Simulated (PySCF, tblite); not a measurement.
**C4H14B2P2: geometry, infrared bands and NMR shifts**

What infrared bands and NMR shifts should C4H14B2P2 (`C[B@H-]1[PH2+][B@H-](C2CC2)[PH2+]1`) show?

Computed with tblite 0.8.0 and PySCF 2.14.0, with density-fitted response routines of our own, on a single molecule in the gas phase. Atoms count from 0, in the outputs and in this text.

## 1. The molecule as given

22 atoms, charge 0, multiplicity 1; geometry from: force field or distance geometry start.

Bonds of the start (Å): C0–B1 1.57, B1–P2 1.93, P2–B3 1.92, B3–C4 1.57, C4–C5 1.50, C5–C6 1.52, B3–P7 1.89, P7–B1 1.90, C6–C4 1.51, C0–H8 1.11, C0–H9 1.12, C0–H10 1.11, B1–H11 1.18, P2–H12 1.39, P2–H13 1.39, B3–H14 1.20, C4–H15 1.12, C5–H16 1.12, C5–H17 1.11, C6–H18 1.09, C6–H19 1.12, P7–H20 1.40, P7–H21 1.40.

## 2. Geometry optimisation with GFN2-xTB

Job settings and geometry (Å):

```
{"job": {"kind": "relax", "xc": "GFN2-xTB", "basis": "xTB"}, "charge": 0, "multiplicity": 1}
C     -2.856000     0.654300     0.482000
B     -2.063700    -0.602600    -0.024600
P     -0.649400    -0.968900     1.232300
B      0.208600     0.531600     0.398900
C      1.777800     0.438500     0.414900
C      2.500500    -0.734100    -0.182600
C      2.580000     0.629100    -0.851100
P     -0.655100    -0.048400    -1.181100
H     -2.801200     1.451700    -0.293200
H     -2.348900     1.087800     1.379800
H     -3.897300     0.443600     0.797900
H     -2.677200    -1.546300    -0.368300
H      0.049800    -2.139500     0.969900
H     -0.994700    -0.776500     2.568700
H     -0.243400     1.575900     0.768400
H      2.242200     0.859300     1.343900
H      3.372100    -1.068200     0.441700
H      1.956100    -1.483200    -0.790200
H      2.083000     0.727700    -1.818700
H      3.547400     1.170200    -0.665000
H     -1.079400     0.978100    -2.032500
H     -0.061500    -1.160600    -1.794400
```

Command:

```
> OMP_NUM_THREADS=1 python probes_run.py task.json out
```

One launch serves the whole session: the jobs run in the order shown.

The log of the run:

```text
step      E/eV     max force
  0    -629.53268    1.836
  1    -629.77595    0.940
  2    -629.96561    0.854
  3    -630.09807    0.930
  4    -630.24413    0.836
  5    -630.33703    0.792
  6    -630.39567    0.573
  7    -630.42339    0.408
  8    -630.44069    0.298
  9    -630.45434    0.257
 10    -630.46482    0.194
 11    -630.47108    0.211
 12    -630.47573    0.198
 13    -630.48072    0.164
 14    -630.48602    0.166
 15    -630.49111    0.164
 16    -630.49624    0.181
 17    -630.50212    0.196
 18    -630.50885    0.219
 19    -630.51562    0.208
 20    -630.52166    0.195
 21    -630.52693    0.178
 22    -630.53160    0.164
 23    -630.53557    0.194
 24    -630.53893    0.136
 25    -630.54229    0.139
 26    -630.54620    0.136
 27    -630.55040    0.230
 28    -630.55405    0.224
 29    -630.55660    0.130
 30    -630.55837    0.103
 31    -630.55982    0.108
 32    -630.56105    0.122
 33    -630.56216    0.092
 34    -630.56326    0.107
 35    -630.56425    0.095
 36    -630.56504    0.068
 37    -630.56574    0.069
 38    -630.56657    0.080
 39    -630.56773    0.112
 40    -630.56931    0.111
 41    -630.57122    0.112
 42    -630.57311    0.108
 43    -630.57491    0.090
 44    -630.57681    0.126
 45    -630.57885    0.113
 46    -630.58100    0.131
 47    -630.58358    0.135
 48    -630.58688    0.140
 49    -630.59091    0.178
 50    -630.59552    0.162
 51    -630.59997    0.133
 52    -630.58423    0.644
 53    -630.60468    0.138
 54    -630.60718    0.115
 55    -630.60851    0.438
 56    -630.61561    0.088
 57    -630.61747    0.081
 58    -630.62044    0.159
 59    -630.62216    0.091
 60    -630.62518    0.068
 61    -630.62605    0.070
 62    -630.62695    0.074
 63    -630.62751    0.071
 64    -630.62829    0.050
 65    -630.62885    0.054
 66    -630.62936    0.059
 67    -630.62990    0.071
 68    -630.63066    0.069
 69    -630.63142    0.058
 70    -630.63197    0.045
 71    -630.63232    0.040
 72    -630.63267    0.046
 73    -630.63306    0.043
 74    -630.63355    0.056
 75    -630.63406    0.077
 76    -630.63456    0.074
 77    -630.63504    0.049
 78    -630.63544    0.049
 79    -630.63574    0.042
 80    -630.63596    0.033
 81    -630.63615    0.032
 82    -630.63636    0.027
 83    -630.63660    0.039
 84    -630.63685    0.043
 85    -630.63708    0.035
 86    -630.63728    0.036
 87    -630.63746    0.030
 88    -630.63760    0.028
 89    -630.63771    0.032
 90    -630.63779    0.024
 91    -630.63785    0.013
 92    -630.63790    0.012
 93    -630.63794    0.014
 94    -630.63796    0.013
 95    -630.63799    0.011
 96    -630.63802    0.010
 97    -630.63804    0.009
```

Relaxation path: (not every step is listed)

```csv
step,energy from step 0 (eV),largest force (eV/Å)
0,0.0000,1.8359
1,-0.2433,0.9400
2,-0.4329,0.8543
3,-0.5654,0.9303
4,-0.7115,0.8360
5,-0.8043,0.7922
6,-0.8630,0.5726
7,-0.8907,0.4079
8,-0.9080,0.2976
16,-0.9636,0.1812
24,-1.0063,0.1363
32,-1.0284,0.1220
40,-1.0366,0.1111
48,-1.0542,0.1405
56,-1.0829,0.0877
64,-1.0956,0.0500
72,-1.1000,0.0456
80,-1.1033,0.0328
88,-1.1049,0.0282
92,-1.1052,0.0120
93,-1.1053,0.0145
94,-1.1053,0.0135
95,-1.1053,0.0110
96,-1.1053,0.0096
97,-1.1054,0.0093
```

Distances of close pairs at the start and the end, largest changes first:

```csv
bond,before (Å),after (Å),change (Å)
B3–P7,1.892,1.964,+0.073
B1–P7,1.905,1.974,+0.069
P2–B3,1.919,1.974,+0.055
C0–B1,1.570,1.622,+0.052
B1–P2,1.927,1.974,+0.047
C6–H19,1.124,1.080,-0.044
C5–H16,1.123,1.080,-0.043
C4–H15,1.121,1.086,-0.034
```

The final coordinates are the input of the step that follows.

## 3. Vibrational analysis with GFN2-xTB

Job settings and geometry (Å):

```
{"job": {"kind": "ir", "xc": "GFN2-xTB", "basis": "xTB"}, "charge": 0, "multiplicity": 1}
C     -3.191402     0.478113     0.400801
B     -2.045384    -0.577438    -0.048406
P     -0.675632    -0.747901     1.362803
B      0.421197     0.660009     0.519705
C      1.992249     0.375513     0.441543
C      2.520634    -0.863185    -0.229686
C      2.744429     0.474507    -0.857282
P     -0.640008     0.325919    -1.099261
H     -3.839701     0.746099    -0.432353
H     -2.773333     1.407340     0.791305
H     -3.831683     0.066187     1.179707
H     -2.417612    -1.606525    -0.503625
H     -0.045271    -1.984334     1.389221
H     -1.005304    -0.710886     2.713801
H      0.102093     1.714541     0.972877
H      2.563851     0.692289     1.309119
H      3.367003    -1.377617     0.201799
H      1.805895    -1.532382    -0.695318
H      2.183010     0.720007    -1.749834
H      3.744176     0.883220    -0.853459
H     -0.951480     1.366257    -1.969401
H     -0.038138    -0.490347    -2.047257
```

The log of the run:

```text
mode    cm-1     km/mol
  1      48.5      1.07
  2      75.6      0.31
  3     130.6      0.69
  4     140.3      0.40
  5     163.3      0.40
  6     177.3      0.56
  7     185.0      3.73
  8     295.4      1.80
  9     304.2      1.06
 10     341.5      1.08
 11     376.3      0.20
 12     459.0      1.56
 13     472.9      0.88
 14     530.2      6.26
 15     535.7      6.24
 16     545.3      2.62
 17     622.2      9.89
 18     643.0      0.90
 19     703.5     19.55
 20     730.0     37.60
 21     803.5      5.29
 22     817.1      1.66
 23     835.3      5.01
 24     856.4      1.93
 25     875.2      2.04
 26     924.7     63.32
 27     939.5      9.93
 28     943.2    112.85
 29     952.6     11.50
 30     983.1     13.81
 31    1019.7      5.85
 32    1056.1     49.97
 33    1065.1      3.48
 34    1068.9     21.64
 35    1084.4    162.96
 36    1085.8     41.11
 37    1110.0     18.32
 38    1119.2      0.85
 39    1163.1      0.22
 40    1252.5      2.36
 41    1351.3      2.51
 42    1401.4      6.33
 43    1447.0      0.14
 44    1489.6      0.06
 45    1512.0      0.03
 46    1517.0      0.98
 47    2275.3    369.99
 48    2277.7     61.54
 49    2308.1     75.57
 50    2315.0    322.07
 51    2444.2    110.03
 52    2496.0    136.47
 53    2986.0     44.34
 54    3007.7     44.60
 55    3012.5     35.19
 56    3022.6     30.44
 57    3026.3     45.52
 58    3046.4     47.07
 59    3076.2     28.10
 60    3087.8     90.63
```

Which atoms move in the most intense modes:

```csv
cm⁻¹,km/mol,atoms
943,112.8,"H11 36 %, B1 19 %, H10 15 %, H8 15 %"
1084,163.0,"H21 27 %, H20 26 %, H12 14 %, H13 12 %"
2275,370.0,"H20 73 %, H13 15 %"
2308,75.6,"H21 77 %, H12 11 %"
2315,322.1,H12 76 %
2444,110.0,H14 93 %
2496,136.5,H11 92 %
3088,90.6,"H19 56 %, H16 32 %"
```

## 4. Nuclear shieldings: PBE0/pcSseg-1

The job, as its differences from that of step 3:

```diff
@@ -1,2 +1,2 @@
-{"job": {"kind": "ir", "xc": "GFN2-xTB", "basis": "xTB"}, "charge": 0, "multiplicity": 1}
+{"job": {"kind": "nmr", "xc": "PBE0", "basis": "pcSseg-1"}, "charge": 0, "multiplicity": 1}
 C     -3.191402     0.478113     0.400801
```

Method: GIAO PBE0/pcSseg-1 NMR shielding, non-relativistic, gas phase.

The log of the run:

```text
coarse grid: 18448 points
cycle   1  E = -892.5132410754  dE =  1.003e+00  |g| = 5.584e-01  |ddm| = 4.186e+00
cycle   2  E = -892.4659648204  dE =  4.728e-02  |g| = 6.942e-01  |ddm| = 1.524e+00
cycle   3  E = -892.6096967602  dE = -1.437e-01  |g| = 4.919e-02  |ddm| = 8.909e-01
cycle   4  E = -892.6101672839  dE = -4.705e-04  |g| = 2.394e-02  |ddm| = 8.322e-02
cycle   5  E = -892.6103013022  dE = -1.340e-04  |g| = 7.097e-03  |ddm| = 3.292e-02
cycle   6  E = -892.6103143350  dE = -1.303e-05  |g| = 1.582e-03  |ddm| = 1.009e-02
cycle   7  E = -892.6103150637  dE = -7.287e-07  |g| = 2.684e-04  |ddm| = 2.393e-03
final grid: 166312 points
cycle   8  E = -892.6572677180  dE = -5.874e-05  |g| = 9.823e-03  |ddm| = 4.590e-02
cycle   9  E = -892.6572550558  dE =  1.266e-05  |g| = 1.205e-02  |ddm| = 2.236e-02
cycle  10  E = -892.6572944845  dE = -3.943e-05  |g| = 6.826e-04  |ddm| = 1.268e-02
cycle  11  E = -892.6572945905  dE = -1.060e-07  |g| = 2.468e-04  |ddm| = 1.134e-03
cycle  12  E = -892.6572946050  dE = -1.449e-08  |g| = 7.140e-05  |ddm| = 3.486e-04
cycle  13  E = -892.6572946063  dE = -1.294e-09  |g| = 1.779e-05  |ddm| = 1.003e-04
cycle  14  E = -892.6572946064  dE = -8.754e-11  |g| = 2.646e-06  |ddm| = 2.867e-05
converged SCF energy = -892.6572946064

GIAO shielding tensors (ppm)
atom      isotropic    diamagn.    paramagn.     s11        s22        s33       span
  0 C      185.494     247.124     -61.630    175.949    189.535    190.997     15.049
  1 B      130.539     193.432     -62.893    120.845    130.467    140.304     19.459
  2 P      463.988     970.056    -506.068    364.083    494.984    532.896    168.813
  3 B      124.367     189.482     -65.115     96.465    131.546    145.090     48.625
  4 C      187.589     245.865     -58.276    149.539    186.463    226.764     77.224
  5 C      182.479     253.407     -70.928    153.977    175.680    217.780     63.803
  6 C      178.255     255.228     -76.973    150.878    173.952    209.933     59.055
  7 P      479.446     969.910    -490.465    378.696    520.314    539.327    160.630
  8 H       31.265      28.787       2.479     26.418     28.142     39.235     12.817
  9 H       31.389      30.216       1.173     26.655     31.830     35.680      9.025
 10 H       31.282      28.700       2.582     26.385     28.191     39.271     12.886
 11 H       29.051      29.867      -0.816     26.545     27.017     33.590      7.045
 12 H       28.180      32.646      -4.466     24.011     27.108     33.420      9.409
 13 H       28.075      31.535      -3.460     23.361     24.774     36.089     12.728
 14 H       27.924      29.793      -1.868     25.300     28.931     29.541      4.242
 15 H       31.777      30.897       0.879     24.202     28.261     42.867     18.665
 16 H       31.254      30.327       0.927     25.062     26.671     42.029     16.967
 17 H       32.104      33.314      -1.210     25.905     31.151     39.255     13.350
 18 H       31.879      32.690      -0.811     24.657     31.988     38.992     14.335
 19 H       31.097      30.033       1.064     24.821     26.251     42.220     17.399
 20 H       28.465      31.499      -3.034     23.409     25.176     36.809     13.400
 21 H       28.455      32.439      -3.984     24.412     27.833     33.121      8.709
```

Run time: 85 s. Hardware: 1 thread of Arm Neoverse N1, shared host; peak memory 1.1 GiB.

Shifts follow as δ = σ(reference) − σ, with reference shieldings (ppm) from runs at the same level and on the same kind of geometry: ¹H TMS 31.72, ¹³C TMS 186.9, ³¹P H3PO4 318.4, ¹¹B BF3·OEt2 100.1. The references are single molecules in the gas phase, so shifts against H2O, NH3, PH3, H3PO4 or CFCl3 are not on the usual liquid scales and can be off by tens of ppm. Atoms listed in one row are averaged.

```csv
atoms,environment,σ (ppm),δ (ppm),δ scaled to CDCl3
"C5, C6",three-membered-ring carbon,180.4,6.6,4.5
C0,methyl carbon bonded to B,185.5,1.4,-0.5
C4,three-membered-ring carbon,187.6,-0.7,-2.6
H14,"hydrogen on a boron bonded to C, 2 P, in a 4-membered ring",27.92,3.79,–
"H13, H20","hydrogen on a phosphorus bonded to 2 B, in a 4-membered ring",28.27,3.45,–
"H12, H21","hydrogen on a phosphorus bonded to 2 B, in a 4-membered ring",28.32,3.40,–
H11,"hydrogen on a boron bonded to C, 2 P, in a 4-membered ring",29.05,2.67,–
"H16, H19",hydrogen on a three-membered-ring carbon,31.18,0.54,0.62
"H8, H9, H10",hydrogen on a methyl carbon bonded to B,31.31,0.40,0.49
H15,hydrogen on a three-membered-ring carbon,31.78,-0.06,0.05
"H17, H18",hydrogen on a three-membered-ring carbon,31.99,-0.27,-0.15
B3,"boron bonded to C, 2 P, H, in a 4-membered ring",124.4,-24.3,–
B1,"boron bonded to C, 2 P, H, in a 4-membered ring",130.5,-30.5,–
"P2, P7","phosphorus bonded to 2 B, 2 H, in a 4-membered ring",471.7,-153.3,–
```

The scaled column applies a straight-line fit of computed shieldings to shifts measured in CDCl3 (root-mean-square error 0.16 ppm for H, 1.9 ppm for C).

The run also stored atomic charges by several schemes (e):

```csv
atoms,Mulliken,IAO,Hirshfeld,ESP fit
C0,-0.43,-0.53,-0.20,-0.47
B1,-0.23,-0.39,-0.06,0.14
"P2, P7",0.00,0.50,0.22,0.09
B3,-0.13,-0.42,-0.05,-0.06
C4,-0.38,-0.23,-0.12,-0.17
"C5, C6",-0.21,-0.29,-0.10,-0.34
```

Mayer bond orders: C0–B1 1.01, B1–P2 0.82, P2–B3 0.80, B3–C4 0.94, C4–C5 0.95, C5–C6 0.98, B3–P7 0.81, P7–B1 0.81, C6–C4 0.97.

Ring of atoms B1, P2, B3, P7: NICS(0) -3.1, NICS(1) -2.6, NICS(1)zz 4.4 ppm (means of both faces; NICS(1) differs between them: -3.8 and -1.4).

Ring of atoms C4, C5, C6: NICS(0) -45.1, NICS(1) -9.0, NICS(1)zz -25.9 ppm (means of both faces).

In rings of three or four atoms NICS is ruled by the nearby σ bonds, so it says little on aromaticity.

## 5. Outcome

| quantity | value |
| --- | --- |
| strongest single infrared mode (GFN2-xTB) | 2275 cm⁻¹, 370 km/mol |
| zero-point energy (GFN2-xTB) | 106.6 kcal/mol |
| ¹³C shifts against TMS (PBE0/pcSseg-1, means over atoms taken as alike) | 6.6, 1.4, -0.7 ppm |
| ¹H shifts against TMS (PBE0/pcSseg-1, means over atoms taken as alike) | 3.79, 3.45, 3.40, 2.67, 0.54, 0.40, -0.06, -0.27 ppm |
| ¹¹B shifts against BF3·OEt2 (PBE0/pcSseg-1) | -24.3, -30.5 ppm |
| ³¹P shifts against H3PO4 (PBE0/pcSseg-1, means over atoms taken as alike) | -153.3 ppm |

In words: Relaxing lowered the energy by 1.105 eV in 97 steps; the close pair that moved most is B3–P7, from 1.892 to 1.964 Å. No mode is imaginary among the 60: a minimum at this level. Unscaled tight-binding wavenumbers are off by several per cent, some by more. Its intensities can rank the bands wrongly. At PBE0/pcSseg-1: Shielding is most anisotropic at P2, P7 (span 165 ppm, paramagnetic term -498 ppm).
